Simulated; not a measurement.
# C6H9N: the cost of one run

Method: the settings change from run to run; program: unnamed code, Gaussian basis.

### 1 The geometry

An earlier PBE0-D4 in a triple-zeta def2 set relaxation fixed the geometry.

SMILES `N#CC1CCCC1`, 16 atoms, charge 0, spin multiplicity 1.

Atoms are counted from 1 here; the program's logs count them from 0.

Bond lengths: N1–C2 1.150 Å, C2–C3 1.458 Å, C3–C4 1.535 Å, C3–C7 1.535 Å, C3–H8 1.093 Å, C4–C5 1.533 Å, C4–H9 1.090 Å, C4–H10 1.093 Å, C5–C6 1.545 Å, C5–H11 1.091 Å, C5–H12 1.092 Å, C6–C7 1.533 Å, C6–H13 1.092 Å, C6–H14 1.091 Å, C7–H15 1.090 Å, C7–H16 1.093 Å. Angles: N1–C2–C3 178.8°, C2–C3–C4 111.0°, C2–C3–C7 111.0°, C2–C3–H8 107.7°, C4–C3–C7 102.2°, C4–C3–H8 112.4°, C7–C3–H8 112.4°, C3–C4–C5 104.4°, C3–C4–H9 112.9°, C3–C4–H10 107.5°, C5–C4–H9 113.4°, C5–C4–H10 110.8°, H9–C4–H10 107.7°, C4–C5–C6 106.0°, C4–C5–H11 111.3°, C4–C5–H12 110.1°, C6–C5–H11 112.4°, C6–C5–H12 110.2° and more.

Geometry (Å):

```
N     1.1804   -2.7317    0.4333
C     0.8792   -1.6546    0.7021
C     0.4864   -0.2860    1.0150
C     1.0897    0.7045    0.0088
C     0.1897    0.5875   -1.2264
C    -1.1746    0.0758   -0.7120
C    -1.0209   -0.0831    0.8046
H     0.7959   -0.0775    2.0423
H     2.1417    0.5093   -0.2013
H     1.0174    1.7034    0.4475
H     0.1065    1.5426   -1.7471
H     0.6162   -0.1238   -1.9359
H    -1.4125   -0.8869   -1.1680
H    -1.9932    0.7537   -0.9581
H    -1.6210   -0.8940    1.2184
H    -1.3037    0.8380    1.3213
```

### 2 wPBEh/def2-mTZVP

This run has a point charge of -1.00 e beside it.

File in.yaml:

```yaml
crystal:
  periodic: [false, false, false]
  atoms:
    - {symbol: N, position_ang: [1.180380, -2.731661, 0.433263]}
    - {symbol: C, position_ang: [0.879184, -1.654589, 0.702062]}
    - {symbol: C, position_ang: [0.486377, -0.285964, 1.015001]}
    - {symbol: C, position_ang: [1.089689, 0.704546, 0.008802]}
    - {symbol: C, position_ang: [0.189732, 0.587549, -1.226375]}
    - {symbol: C, position_ang: [-1.174564, 0.075847, -0.711974]}
    - {symbol: C, position_ang: [-1.020923, -0.083140, 0.804556]}
    - {symbol: H, position_ang: [0.795922, -0.077474, 2.042261]}
    - {symbol: H, position_ang: [2.141680, 0.509318, -0.201336]}
    - {symbol: H, position_ang: [1.017433, 1.703385, 0.447532]}
    - {symbol: H, position_ang: [0.106527, 1.542611, -1.747101]}
    - {symbol: H, position_ang: [0.616242, -0.123815, -1.935925]}
    - {symbol: H, position_ang: [-1.412501, -0.886881, -1.168043]}
    - {symbol: H, position_ang: [-1.993215, 0.753655, -0.958140]}
    - {symbol: H, position_ang: [-1.621024, -0.894043, 1.218426]}
    - {symbol: H, position_ang: [-1.303738, 0.837958, 1.321293]}
basis:
  gaussian: {orbitals: def2-mTZVP, point_charges: [{charge: -1.00, position_ang: [5.814, -0.438, -0.592]}]}
hamiltonian: {xc: {name: wPBEh}}
output: {forces: true}
```

Run with:

```console
$ dft run in.yaml --threads 2 --pin off --events-out ev --progress --plain --max-ram 32768MiB --backend cpu
```

**Question.** How long does this run take on 2 threads of AMD EPYC 7R13, shared host, and how much memory does it need?

About 8 s, with a peak of 0.49 GiB.
